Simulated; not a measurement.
# ReS: magnetic states, part 2 of 3

The task, for ReS: relax the cell, then find which magnetic order is lowest, then follow the energy without spin against volume.

DFT r2SCAN, scalar-relativistic, plane waves, PAW.

## 4. The relaxation

The input, input.yaml:

```yaml
crystal:
  lattice:
    - [3.6699871363, 0.0, 0.0]
    - [-1.8349935682, 3.1783020916, 0.0]
    - [0.0, 0.0, 5.159999056]
  atoms:
    - { symbol: Re, position: [0.0, 0.0, 0.0] }
    - { symbol: Re, position: [0.0, 0.0, 0.5] }
    - { symbol: S, position: [0.3333333333, 0.6666666667, 0.25] }
    - { symbol: S, position: [0.6666666667, 0.3333333333, 0.75] }
basis:
  ecutwfc: 500
kpoints:
  mp_grid: { grid: [12, 12, 8] }
hamiltonian:
  xc: r2scan
scf:
  occupations: { method: gaussian, width: 0.1 }
output:
  forces: true
  stress: true
  eigenvalues: true
relax:
  adjacent_minimum: "off"
  f_tol: 0.01
  max_steps: 80
  cell: { stress_tol: 0.05 }
```

The run is started by

```console
$ dft run input.yaml --threads 1 --pin off --max-ram 2560MiB --backend cpu --events-out ev --progress --plain --runs-dir out
```

What it wrote:

```text
Warning: RAYON_NUM_THREADS=1 ignored (pool sized by the plan → 1); use --threads N
Engine: dft, x86_64-unknown-linux-gnu
Pseudopotentials: kind: paw
Pseudopotential: Re, paw, valence charge 15, recommended cutoff 500 eV (meta_gga), Re.paw
Pseudopotential: S, paw, valence charge 6, recommended cutoff 500 eV (meta_gga), S.paw
Functional definition: r2SCAN
  parameter k0 = 0.174
  parameter k1 = 0.065
  parameter a1 = 4.9479
  exchange = r2scan_x(k0 = k0, k1 = k1, a1 = a1)
  correlation = r2scan_c
Crystal: 4 atoms, lattice volume = 60.188 Å³
Basis set: ecut = 500 eV, 1531 PW (Γ), exchange–correlation on 108×108×160 points (64 copies of the dense FFT grid, shifted against one another)
Bands: 26, of which v1, the nominal top of the filled ones, is band 21 counted from 1 (20 counted from 0)
Symmetry: 24 space group operations
Space group: P63/mmc (ITA 194), of the structure as read, at distance tolerance 3.9e-5 Å
k-points: 95 of 1152
Non-local potential: Re, projectors of the file, l = 0: 3, l = 1: 2, l = 2: 2, l = 3: 1
Non-local potential: S, projectors of the file, l = 0: 2, l = 1: 2, l = 2: 2
PAW form: soft (Blöchl's): semilocal exchange-correlation on the pseudo side does not see the compensation charge
PAW frozen core: Re, regenerated for the run's functional (the file was generated under x = pbe(κ = 0.804, μ = 0.2195149727645171), c = pbe(β = 0.06672455060314922))
PAW frozen core: S, regenerated for the run's functional (the file was generated under x = pbe(κ = 0.804, μ = 0.2195149727645171), c = pbe(β = 0.06672455060314922))
PAW one-centre angular grid: Re, 590 points (default); XC on 160 Gauss nodes
PAW one-centre angular grid: S, 302 points (default); XC on 160 Gauss nodes
Initial density: superposition of atomic densities (neutral atoms: chi_scale 0, normalization atom), corrected by the library's trained network
Initial wavefunctions: pseudopotential atomic-orbital guess
Functional: x = r2scan, c = r2scan; τ floored in thin density (d = 2e-4 eV/Å³)
SCF iter   1: F=—  HF=-23571.610443 eV  |F-HF|=—  |Δ(HF+E_count)|=         —  Δρ=1.34e-2  dr2=6.53e-2  dr2_τ=2.01e-1  ethr=1.77e-3  ⟨swp⟩=5.6  Hψ=10982  notcnv=0
preconditioner: auto → Kerker (q_TF=auto, 2.569 Å⁻¹)  [metal: Δε(μ)=0.008 eV  Ē_g=8.238 eV  σ=0.100 eV  W_gap=0.04  n_scr=22 (ndim 8)  ℏωp=24.4 eV  f_vac=0.000  D(μ)=2.43/eV (n_scr^D=22)]
SCF iter   2: F=—  HF=-23571.761042 eV  |F-HF|=—  |Δ(HF+E_count)|=   1.51e-1  Δρ=8.67e-3  dr2=1.60e-2  dr2_τ=1.85e-3  ethr=1.55e-4  ⟨swp⟩=2.0  Hψ=4712  notcnv=0  defer=45
SCF iter   3: F=—  HF=-23571.769648 eV  |F-HF|=—  |Δ(HF+E_count)|=   8.61e-3  Δρ=2.39e-3  dr2=1.57e-3  dr2_τ=2.29e-4  ethr=3.81e-5  ⟨swp⟩=2.6  Hψ=4234  notcnv=0  defer=45
SCF iter   4: F=—  HF=-23571.770587 eV  |F-HF|=—  |Δ(HF+E_count)|=   9.38e-4  Δρ=3.42e-4  dr2=7.07e-5  dr2_τ=5.07e-6  ethr=3.74e-6  ⟨swp⟩=2.2  Hψ=3739  notcnv=0  defer=45
SCF iter   5: F=—  HF=-23571.770614 eV  |F-HF|=—  |Δ(HF+E_count)|=   2.80e-5  Δρ=8.87e-5  dr2=4.27e-6  dr2_τ=6.16e-7  ethr=1.68e-7  ⟨swp⟩=2.0  Hψ=3675  notcnv=0  defer=45
SCF iter   6: F=—  HF=-23571.770616 eV  |F-HF|=—  |Δ(HF+E_count)|=   1.56e-6  Δρ=2.00e-5  dr2=1.54e-7  dr2_τ=9.25e-9  ethr=1.02e-8  ⟨swp⟩=2.3  Hψ=3688  notcnv=0  defer=45
SCF iter   7: F=-23571.770616 eV  HF=-23571.770616 eV  |F-HF|=2.63e-9  |Δ(HF+E_count)|=   1.41e-7  Δρ=3.66e-6  dr2=7.44e-9  dr2_τ=9.77e-10  ethr=2.38e-10  ⟨swp⟩=7.0  Hψ=10246  notcnv=0
SCF 1 converged in 7 iterations: F = -23571.770616 eV  dr2 = 7.44e-9
relax step   1: F+E_penalty+E_count = -23571.77061620 eV  Δ(F+E_penalty+E_count) = +0.000e0 eV  max|allowed force component| = 6.361e-18 eV/Å  Δτ_max = 0.0000 Å  P = -0.097 GPa  Ω = 60.188 Å³  (7 SCF iters, dr2 threshold 1.00e-7 eV, accepted)
Crystal: 4 atoms, lattice volume = 60.148 Å³
Initial density: handed on by an earlier stage of this run
Initial wavefunctions: those handed on with the density
iter 1 solved again at ethr=1.01e-7 eV; its pass at ethr=3.10e-3 eV (dr2=4.23e-5 eV) is discarded
SCF iter   1: F=—  HF=-23571.770705 eV  |F-HF|=—  |Δ(HF+E_count)|=         —  Δρ=3.48e-4  dr2=5.49e-5  dr2_τ=3.05e-4  ethr=1.01e-7  ⟨swp⟩=3.1  Hψ=12773  notcnv=0
preconditioner: auto → Kerker (q_TF=auto, 2.570 Å⁻¹)  [metal: Δε(μ)=0.001 eV  Ē_g=8.280 eV  σ=0.100 eV  W_gap=0.00  n_scr=22 (ndim 8)  ℏωp=24.4 eV  f_vac=0.000  D(μ)=2.44/eV (n_scr^D=22)]
SCF iter   2: F=—  HF=-23571.770887 eV  |F-HF|=—  |Δ(HF+E_count)|=   1.82e-4  Δρ=2.14e-4  dr2=1.26e-5  dr2_τ=1.68e-6  ethr=1.01e-7  ⟨swp⟩=2.0  Hψ=4284  notcnv=0
SCF iter   3: F=—  HF=-23571.770892 eV  |F-HF|=—  |Δ(HF+E_count)|=   4.94e-6  Δρ=7.03e-5  dr2=1.50e-6  dr2_τ=2.97e-7  ethr=3.00e-8  ⟨swp⟩=2.3  Hψ=3544  notcnv=0
SCF iter   4: F=-23571.770892 eV  HF=-23571.770892 eV  |F-HF|=6.80e-9  |Δ(HF+E_count)|=   5.17e-7  Δρ=1.31e-5  dr2=8.33e-8  dr2_τ=3.04e-8  ethr=3.63e-10  ⟨swp⟩=3.3  Hψ=11341  notcnv=0
SCF 2 converged in 4 iterations: F = -23571.770892 eV  dr2 = 8.33e-8
relax step   2: F+E_penalty+E_count = -23571.77089240 eV  Δ(F+E_penalty+E_count) = -2.762e-4 eV  max|allowed force component| = 2.544e-17 eV/Å  Δτ_max = 0.0000 Å  P = -0.108 GPa  Ω = 60.148 Å³  energy of the carried Pulay correction = +8.491e-6 eV  (4 SCF iters, dr2 threshold 1.52e-7 eV, accepted)
Crystal: 4 atoms, lattice volume = 59.751 Å³
Basis set: ecut = 500 eV, 1543 PW (Γ), exchange–correlation on 108×108×160 points (64 copies of the dense FFT grid, shifted against one another)
iter 1 solved again at ethr=9.49e-7 eV; its pass at ethr=3.10e-3 eV (dr2=3.98e-4 eV) is discarded
SCF iter   1: F=—  HF=-23571.766372 eV  |F-HF|=—  |Δ(HF+E_count)|=         —  Δρ=1.07e-3  dr2=4.00e-4  dr2_τ=5.18e-3  ethr=9.49e-7  ⟨swp⟩=2.1  Hψ=14301  notcnv=0
preconditioner: auto → Kerker (q_TF=auto, 2.573 Å⁻¹)  [metal: Δε(μ)=0.034 eV  Ē_g=8.323 eV  σ=0.100 eV  W_gap=0.18  n_scr=22 (ndim 8)  ℏωp=24.5 eV  f_vac=0.000  D(μ)=2.19/eV (n_scr^D=22)]
SCF iter   2: F=—  HF=-23571.770551 eV  |F-HF|=—  |Δ(HF+E_count)|=   4.18e-3  Δρ=6.41e-4  dr2=1.08e-4  dr2_τ=1.88e-5  ethr=9.49e-7  ⟨swp⟩=2.0  Hψ=4422  notcnv=0
SCF iter   3: F=—  HF=-23571.770587 eV  |F-HF|=—  |Δ(HF+E_count)|=   3.57e-5  Δρ=3.07e-4  dr2=2.45e-5  dr2_τ=1.30e-6  ethr=2.56e-7  ⟨swp⟩=2.0  Hψ=3699  notcnv=0
SCF iter   4: F=—  HF=-23571.770600 eV  |F-HF|=—  |Δ(HF+E_count)|=   1.33e-5  Δρ=3.73e-5  dr2=5.83e-7  dr2_τ=2.97e-7  ethr=5.84e-8  ⟨swp⟩=2.1  Hψ=3623  notcnv=0
SCF iter   5: F=-23571.770601 eV  HF=-23571.770601 eV  |F-HF|=1.44e-8  |Δ(HF+E_count)|=   4.74e-7  Δρ=1.34e-5  dr2=1.10e-7  dr2_τ=1.07e-8  ethr=2.75e-10  ⟨swp⟩=5.9  Hψ=11235  notcnv=0
SCF 3 converged in 5 iterations: F = -23571.770601 eV  dr2 = 1.10e-7
relax step   3: F+E_penalty+E_count = -23571.77060071 eV  Δ(F+E_penalty+E_count) = +2.917e-4 eV  max|allowed force component| = 4.337e-18 eV/Å  Δτ_max = 0.0000 Å  P = +0.903 GPa  Ω = 59.751 Å³  energy of the carried Pulay correction = +9.262e-5 eV  (5 SCF iters, dr2 threshold 1.16e-7 eV, rejected (line search))
Crystal: 4 atoms, lattice volume = 60.077 Å³
iter 1 solved again at ethr=2.53e-7 eV; its pass at ethr=3.10e-3 eV (dr2=1.06e-4 eV) is discarded
SCF iter   1: F=—  HF=-23571.769031 eV  |F-HF|=—  |Δ(HF+E_count)|=         —  Δρ=5.97e-4  dr2=1.30e-4  dr2_τ=2.41e-3  ethr=2.53e-7  ⟨swp⟩=3.0  Hψ=13355  notcnv=0
preconditioner: auto → Kerker (q_TF=auto, 2.570 Å⁻¹)  [metal: Δε(μ)=0.022 eV  Ē_g=8.285 eV  σ=0.100 eV  W_gap=0.12  n_scr=22 (ndim 8)  ℏωp=24.4 eV  f_vac=0.000  D(μ)=2.33/eV (n_scr^D=22)]
SCF iter   2: F=—  HF=-23571.771162 eV  |F-HF|=—  |Δ(HF+E_count)|=   2.13e-3  Δρ=3.32e-4  dr2=3.65e-5  dr2_τ=7.47e-6  ethr=2.53e-7  ⟨swp⟩=2.0  Hψ=4484  notcnv=0
SCF iter   3: F=—  HF=-23571.771165 eV  |F-HF|=—  |Δ(HF+E_count)|=   3.49e-6  Δρ=1.90e-4  dr2=1.33e-5  dr2_τ=3.67e-7  ethr=8.68e-8  ⟨swp⟩=1.0  Hψ=2470  notcnv=0
SCF iter   4: F=—  HF=-23571.771169 eV  |F-HF|=—  |Δ(HF+E_count)|=   3.79e-6  Δρ=2.80e-5  dr2=4.49e-7  dr2_τ=9.11e-8  ethr=3.16e-8  ⟨swp⟩=2.0  Hψ=3615  notcnv=0
SCF iter   5: F=—  HF=-23571.771171 eV  |F-HF|=—  |Δ(HF+E_count)|=   1.84e-6  Δρ=9.48e-6  dr2=6.98e-8  dr2_τ=9.63e-9  ethr=1.07e-9  ⟨swp⟩=2.2  Hψ=3847  notcnv=0
SCF iter   6: F=—  HF=-23571.771171 eV  |F-HF|=—  |Δ(HF+E_count)|=   9.66e-9  Δρ=2.30e-6  dr2=2.10e-9  dr2_τ=1.41e-10  ethr=1.66e-10  ⟨swp⟩=2.4  Hψ=3436  notcnv=0
SCF iter   7: F=—  HF=-23571.771171 eV  |F-HF|=—  |Δ(HF+E_count)|=   1.44e-9  Δρ=5.12e-7  dr2=1.21e-10  dr2_τ=6.89e-12  ethr=4.99e-12  ⟨swp⟩=2.0  Hψ=3628  notcnv=0
SCF iter   8: F=-23571.771171 eV  HF=-23571.771171 eV  |F-HF|=0.00e0  |Δ(HF+E_count)|=  5.09e-11  Δρ=1.78e-7  dr2=1.99e-11  dr2_τ=8.28e-13  ethr=1.00e-12  ⟨swp⟩=4.6  Hψ=8229  notcnv=0
SCF 4 converged in 8 iterations: F = -23571.771171 eV  dr2 = 1.99e-11
relax step   4: F+E_penalty+E_count = -23571.77117066 eV  Δ(F+E_penalty+E_count) = -2.783e-4 eV  max|allowed force component| = 2.082e-17 eV/Å  Δτ_max = 0.0000 Å  P = -0.092 GPa  Ω = 60.077 Å³  energy of the carried Pulay correction = +2.393e-5 eV  (8 SCF iters, accepted)
Crystal: 4 atoms, lattice volume = 60.013 Å³
iter 1 solved again at ethr=7.07e-8 eV; its pass at ethr=3.10e-3 eV (dr2=2.97e-5 eV) is discarded
SCF iter   1: F=—  HF=-23571.771017 eV  |F-HF|=—  |Δ(HF+E_count)|=         —  Δρ=3.13e-4  dr2=4.02e-5  dr2_τ=3.10e-4  ethr=7.07e-8  ⟨swp⟩=3.0  Hψ=13028  notcnv=0
preconditioner: auto → Kerker (q_TF=auto, 2.571 Å⁻¹)  [metal: Δε(μ)=0.034 eV  Ē_g=8.293 eV  σ=0.100 eV  W_gap=0.19  n_scr=22 (ndim 8)  ℏωp=24.4 eV  f_vac=0.000  D(μ)=2.26/eV (n_scr^D=22)]
SCF iter   2: F=—  HF=-23571.771229 eV  |F-HF|=—  |Δ(HF+E_count)|=   2.11e-4  Δρ=1.90e-4  dr2=9.39e-6  dr2_τ=1.50e-6  ethr=7.07e-8  ⟨swp⟩=2.0  Hψ=4291  notcnv=0
SCF iter   3: F=—  HF=-23571.771233 eV  |F-HF|=—  |Δ(HF+E_count)|=   4.03e-6  Δρ=6.91e-5  dr2=1.30e-6  dr2_τ=2.37e-7  ethr=2.24e-8  ⟨swp⟩=2.3  Hψ=3556  notcnv=0
SCF iter   4: F=—  HF=-23571.771233 eV  |F-HF|=—  |Δ(HF+E_count)|=   6.17e-7  Δρ=1.22e-5  dr2=6.36e-8  dr2_τ=2.48e-8  ethr=3.10e-9  ⟨swp⟩=2.6  Hψ=4059  notcnv=0
SCF iter   5: F=-23571.771233 eV  HF=-23571.771233 eV  |F-HF|=5.53e-10  |Δ(HF+E_count)|=   2.88e-8  Δρ=4.70e-6  dr2=1.05e-8  dr2_τ=9.33e-10  ethr=9.44e-11  ⟨swp⟩=4.3  Hψ=8276  notcnv=0
SCF 5 converged in 5 iterations: F = -23571.771233 eV  dr2 = 1.05e-8
relax step   5: F+E_penalty+E_count = -23571.77123327 eV  Δ(F+E_penalty+E_count) = -6.261e-5 eV  max|allowed force component| = 6.939e-18 eV/Å  Δτ_max = 0.0000 Å  P = +0.002 GPa  Ω = 60.013 Å³  energy of the carried Pulay correction = +3.749e-5 eV  (5 SCF iters, dr2 threshold 3.97e-8 eV, accepted)
Initial wavefunctions: pseudopotential atomic-orbital guess (no wavefunctions were taken with the density)
iter 1 solved again at ethr=1.55e-7 eV; its pass at ethr=3.10e-3 eV (dr2=6.52e-5 eV) is discarded
SCF iter   1: F=—  HF=-23571.771197 eV  |F-HF|=—  |Δ(HF+E_count)|=         —  Δρ=1.31e-5  dr2=2.12e-8  dr2_τ=9.91e-8  ethr=1.55e-7  ⟨swp⟩=4.0  Hψ=17685  notcnv=0
eigensolver tolerance schedule: the retry pair's looser diagonalisation over-reported the residual by 3077.81 of it (diagonalisation noise at 0.18 of the residual, at the tolerance the schedule requests for it); recorded, not acted on — ethr = c·dr2/N_el stays at c = 1.0e-1
preconditioner: auto → Kerker (q_TF=auto, 2.571 Å⁻¹)  [metal: Δε(μ)=0.034 eV  Ē_g=8.292 eV  σ=0.100 eV  W_gap=0.19  n_scr=22 (ndim 8)  ℏωp=24.4 eV  f_vac=0.000  D(μ)=2.27/eV (n_scr^D=22)]
SCF iter   2: F=—  HF=-23571.771194 eV  |F-HF|=—  |Δ(HF+E_count)|=   2.22e-6  Δρ=6.92e-6  dr2=6.35e-9  dr2_τ=3.50e-9  ethr=5.04e-11  ⟨swp⟩=2.9  Hψ=5275  notcnv=0
SCF iter   3: F=—  HF=-23571.771194 eV  |F-HF|=—  |Δ(HF+E_count)|=   9.90e-9  Δρ=7.16e-7  dr2=2.75e-10  dr2_τ=8.73e-11  ethr=1.51e-11  ⟨swp⟩=2.0  Hψ=3707  notcnv=0
SCF iter   4: F=-23571.771194 eV  HF=-23571.771194 eV  |F-HF|=1.82e-11  |Δ(HF+E_count)|=  7.64e-11  Δρ=2.91e-7  dr2=3.37e-11  dr2_τ=4.32e-12  ethr=1.00e-12  ⟨swp⟩=5.9  Hψ=10620  notcnv=0
SCF 6 converged in 4 iterations: F = -23571.771194 eV  dr2 = 3.37e-11
relax step   6: F+E_penalty+E_count = -23571.77119433 eV  Δ(F+E_penalty+E_count) = +3.894e-5 eV  max|allowed force component| = 9.252e-18 eV/Å  Δτ_max = 0.0000 Å  P = +0.001 GPa  Ω = 60.013 Å³  stress off target by 2.57e-3 GPa  SCF on the basis re-selected at this cell (its energy is not comparable with the rows above)  (4 SCF iters)
basis re-selected at this cell: Δ(F+E_penalty+E_count) = +3.894e-5 eV, ΔP = -0.000 GPa vs the last step (what re-selecting the basis moved, of the pressure what is left beyond the Pulay correction that the steps carried, after the strain that the cell walked since its last selection, with what the two solves' SCF thresholds leave and, on support functions, any second-order correction that the steps lacked; it is no measure of the basis error at this ecutwfc). This SCF's stress stands 2.57e-3 GPa from its target on what of the cell is left free (relax.cell.stress_tol is 5.00e-2 GPa) and its largest allowed force component is 9.25e-18 eV/Å (relax.f_tol is 1.00e-2 eV/Å): within both
SCF converged after 4 iterations
Free energy (F): -23571.771194 eV
Harris-Foulkes:  -23571.771194 eV  (|F-HF|=1.82e-11)
Internal energy: -23571.759852 eV  (E = F + TS)
E sigma→0 (E₀):  -23571.765523 eV
Entropy (-TS):   -0.011343 eV (-2.836 meV/atom)
Fermi energy:    17.610771 eV
--- Per-component energies (eV) ---
  E_band       = -274.783738
  E_kinetic    = 1307.830948
  E_local      = -2383.569215  (includes V_loc(G=0)·N_el)
  E_nonlocal   = 160.749031
  E_hartree    = 881.450539
  E_xc         = -957.467858
  E_vxc        = -871.012041  (∫ρ·V_xc dr)
  E_paw        = -18599.823299  (= ΣΔE_a)
  E_vpaw       = -295.941070  (= ΣTr[D̂ρ^β])
  E_aug_tail   = -0.000069  (compensation charges beyond the density's cutoff)
  E_vtau       = 44.257534  (kinetic-family band-sum trace: ∫τ·v_τ [+ j·A + Jᵃ·Aᵃ] dr)
  E_ewald      = -3979.768653
  E_core_change = -1.161275  (= ΣΔE_core)
  E_smearing   = -0.011343  (= −TS)
  E_closure    = -0.000000  (closes the sum)
  Σ components = -23571.771194   (vs F -23571.771194, Δ=0.00e0)
--- Forces (eV/Å), atoms counted from 1 ---
  atom   1  Re    -0.00000000     0.00000000     0.00000000
  atom   2  Re     0.00000000     0.00000000     0.00000000
  atom   3  S     -0.00000000    -0.00000000     0.00000000
  atom   4  S      0.00000000     0.00000000     0.00000000
  max |Σ_I F_I| component: 2.31e-18 eV/Å
--- Stress (GPa, compression-positive) ---
        0.000787       0.000000       0.000000
        0.000000       0.000787       0.000000
        0.000000       0.000000       0.002573
  P = ⅓ Tr σ = 0.0014 GPa (0.014 kbar)
--- Band table (eV; the first three rows and the last of 95) ---
  k-point 0: bands = ["-64.5238", "-64.4290", "-26.6661", "-25.8326", "-25.8326", "-25.6876", "-25.6876", "-25.4324", "-0.0506", "2.7309", "8.3492", "9.8212", "9.8212", "11.8528", "13.8915", "13.8915", "14.0118", "14.0118", "15.0794", "15.3151", "15.3151", "18.9785", "18.9785", "19.9334", "20.8606", "22.8045"]
  k-point 1: bands = ["-64.5203", "-64.4326", "-26.6221", "-25.8271", "-25.8271", "-25.6932", "-25.6932", "-25.4827", "0.0279", "2.5641", "8.5959", "9.9074", "9.9074", "12.0121", "13.4757", "13.4757", "13.9931", "13.9931", "14.8040", "15.8319", "15.8319", "18.7145", "18.7145", "19.6463", "21.2229", "22.6310"]
  k-point 2: bands = ["-64.5100", "-64.4430", "-26.4956", "-25.8116", "-25.8116", "-25.7091", "-25.7091", "-25.6242", "0.2571", "2.1439", "9.2505", "10.1630", "10.1630", "12.3144", "12.6348", "12.6348", "14.2940", "14.2940", "14.3259", "16.3682", "16.3682", "18.4432", "18.4432", "18.6841", "21.9871", "21.9871"]
  k-point 94: bands = ["-64.4749", "-64.4749", "-26.0591", "-26.0591", "-25.8049", "-25.8049", "-25.8013", "-25.8013", "1.9700", "1.9700", "9.6235", "9.6235", "10.2508", "10.2508", "11.4447", "11.4447", "15.8591", "15.8591", "15.8634", "15.8634", "17.8663", "17.8663", "18.4458", "18.4458", "22.0327", "22.0327"]
--- Relaxed structure (5 steps of the walk, 4 accepted, 1 SCFs on fresh bases) ---
  F+E_penalty+E_count = -23571.77119433 eV   max|allowed force component| = 9.252e-18 eV/Å   (the final SCF, on the basis selected at the relaxed cell)
  cell:  # Å, volume = 60.0129 Å³
    - [3.65545627962173, 2.8753227619606898e-11, 0.0]
    - [-1.8277281398357659, 3.1657180005613936, 0.0]
    - [0.0, 0.0, 5.1859829609682375]
  atoms:
    - { symbol: Re, position: [1.8308730043927297e-35, -3.881943361819508e-35, 0.0] }
    - { symbol: Re, position: [1.2041945877381054e-35, -4.260669543453121e-35, 0.49999999999999994] }
    - { symbol: S, position: [0.3333333333333332, 0.6666666666666665, 0.24999999999999997] }
    - { symbol: S, position: [0.6666666666666666, 0.33333333333333326, 0.75] }
```

Run time: 3.4 min. Hardware: 1 thread of AMD EPYC (Zen 3), shared host; peak memory 0.59 GiB.

Step by step:

| step | E - E(step 1) (eV/cell) | largest force component (eV/Å) | pressure (GPa) | volume (Å³) |
| --- | --- | --- | --- | --- |
| 1 | 0.0000 | 0.0000 | -0.10 | 60.19 |
| 2 | -0.0003 | 0.0000 | -0.11 | 60.15 |
| 3 | 0.0000 | 0.0000 | 0.90 | 59.75 |
| 4 | -0.0006 | 0.0000 | -0.09 | 60.08 |
| 5 | -0.0006 | 0.0000 | 0.00 | 60.01 |
| 6 | -0.0006 | 0.0000 | 0.00 | 60.01 |

Step 1 is the start. Step 6 repeats the geometry before it on a plane-wave basis chosen anew for that cell, so its energy need not be comparable with the rows above. Step 3 was tried and not accepted.

|  | before | after | change |
| --- | --- | --- | --- |
| a (Å) | 3.670 | 3.655 | -0.4 % |
| b (Å) | 3.670 | 3.655 | -0.4 % |
| c (Å) | 5.160 | 5.186 | +0.5 % |
| volume (Å³/atom) | 15.05 | 15.00 | -0.3 % |
| shortest distance (Å) | 2.481 | 2.477 | -0.2 % |
| space group (0.01 Å) | P6_3/mmc | P6_3/mmc | same |

Forces and stress were held to the start's 24 operations: a distortion of lower symmetry was not tested.

## 5. Magnetic start: large parallel starting moments

The input, input.yaml:

```yaml
crystal:
  lattice:
    - [3.6554562796, 0.0, 0.0]
    - [-1.8277281398, 3.1657180006, 0.0]
    - [0.0, 0.0, 5.185982961]
  atoms:
    - { symbol: Re, position: [0.0, 0.0, 0.0], spin: 3.5 }
    - { symbol: Re, position: [0.0, 0.0, 0.5], spin: 3.5 }
    - { symbol: S, position: [0.3333333333, 0.6666666667, 0.25] }
    - { symbol: S, position: [0.6666666667, 0.3333333333, 0.75] }
basis:
  ecutwfc: 500
kpoints:
  mp_grid: { grid: [12, 12, 8] }
hamiltonian:
  xc: r2scan
scf:
  occupations: { method: gaussian, width: 0.1 }
output:
  forces: true
  stress: true
  eigenvalues: true
  populations: true
magnetization:
  spin_polarized: true
```

The run is started by

```console
$ dft run input.yaml --threads 1 --pin off --max-ram 2560MiB --backend cpu --events-out ev --progress --plain --runs-dir out
```

What it wrote, shortened:

```text
Warning: RAYON_NUM_THREADS=1 ignored (pool sized by the plan → 1); use --threads N
[...]
[... 4 set-up lines as earlier in the session ...]
[...]
Crystal: 4 atoms, lattice volume = 60.013 Å³
Basis set: ecut = 500 eV, 1543 PW (Γ), exchange–correlation on 108×108×160 points (64 copies of the dense FFT grid, shifted against one another)
[...]
WARN: the starting moments were not kept: the SCF closed with an absolute magnetisation of 1.3e-5 μB, where they sum to 7 μB in size (2 sites). That is at most 0.1 of that sum. Measured as dr2_m measures the in/out step, that magnetisation stands 2.9e-11 eV from none, at or under the [...]
  atom   2  Re    -0.00000000    -0.00000000     0.00000000
  atom   3  S      0.00000000    -0.00000000     0.00000000
  atom   4  S     -0.00000000     0.00000000     0.00000000
[...]
--- Stress (GPa, compression-positive) ---
        0.000805      -0.000000      -0.000000
       -0.000000       0.000805      -0.000000
       -0.000000      -0.000000       0.002575
  P = ⅓ Tr σ = 0.0014 GPa (0.014 kbar)
--- Band table (eV; the first three rows and the last of 190) ---
[...]
--- Löwdin populations: 4 sites ---
  site symbol       q [e]    m [muB]
     0     Re     14.7868     0.0000
     1     Re     14.7868     0.0000
     2      S      5.9930    -0.0000
     3      S      5.9930    -0.0000
  spilling = 0.010489 (of n_electrons = 42.000000)
```

It took 2.7 min on 1 thread of AMD EPYC (Zen 3), shared host; peak memory 0.72 GiB.

Result: -5892.9414 eV/atom at zero smearing, pressure 0.00 GPa and no gap on the mesh. The moments have vanished. The log warns that the starting moments were lost; that the state wasn't tested for a lower one.

[end of part 2 of 3]
